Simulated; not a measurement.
# In2SbAs: the cost of one run

Program: an electronic-structure code. Level of theory: DFT PBE, scalar-relativistic, plane waves, PAW. These are calculated values, not measurements.

### 1 Starting point

Symmetry: Pmm2, No. 25, orthorhombic system. Conventional cell: a = 5.563 Å, b = 5.932 Å, c = 3.181 Å, α = 90.00°, β = 90.00°, γ = 90.00°. In (site symmetry mm2) has 2 As at 2.83 Å and 2 Sb at 3.01 Å and 2 In at 3.18 Å as nearest neighbours. In (site symmetry mm2) is surrounded by 2 Sb at 2.83 Å and 2 As at 3.01 Å and 2 In at 3.18 Å. Sb (site symmetry mm2) has 4 In at 2.83 to 3.01 Å and 2 Sb at 3.18 Å as nearest neighbours. Around As (site symmetry mm2) lie 4 In at 2.83 to 3.01 Å.

Coordinates:

```cif
data_structure
_symmetry_space_group_name_H-M 'Pmm2'
_symmetry_Int_Tables_number 25
_cell_length_a 5.5634
_cell_length_b 5.9321
_cell_length_c 3.1810
_cell_angle_alpha 90.000
_cell_angle_beta 90.000
_cell_angle_gamma 90.000
_cell_volume 104.98
loop_
_atom_site_label
_atom_site_type_symbol
_atom_site_symmetry_multiplicity
_atom_site_Wyckoff_symbol
_atom_site_fract_x
_atom_site_fract_y
_atom_site_fract_z
_atom_site_occupancy
In1 In 1 a 0.00000 0.00000 0.00000 1
In2 In 1 d 0.50000 0.50000 0.00000 1
Sb1 Sb 1 b 0.00000 0.50000 0.16500 1
As1 As 1 c 0.50000 0.00000 0.83500 1
```

The start is an ordering of an alloy on its end members' structure types: elements ordered on the sites of the InSb type, As/Sb on Sb (Pmm2, No. 25).

### 2 A first look at the guess

File input.yaml:

```yaml
crystal:
  lattice:
    - [5.56339345, 0.0, 0.0]
    - [0.0, 5.93207085, 0.0]
    - [0.0, 0.0, 3.1810107]
  atoms:
    - { symbol: In, position: [0.0, 0.0, 0.0] }
    - { symbol: In, position: [0.5, 0.5, 0.0] }
    - { symbol: Sb, position: [0.0, 0.5, 0.16500002] }
    - { symbol: As, position: [0.5, 0.0, 0.83499998] }
basis:
  ecutwfc: 420
kpoints:
  mp_grid: { grid: [4, 4, 6] }
hamiltonian:
  xc: pbe
scf:
  occupations: { method: gaussian, width: 0.1 }
  lower_state_search: "off"
output:
  forces: true
  stress: true
  eigenvalues: true
```

Launch:

```console
$ dft run input.yaml --threads 1 --pin off --max-ram 2560MiB --backend cpu --events-out ev --progress --plain --runs-dir out
```

Q: Estimate wall time and peak memory on 1 thread of Intel Xeon at 2.50GHz (Skylake/Cascade Lake), shared host.

About 24 s, with a peak of 0.42 GiB.
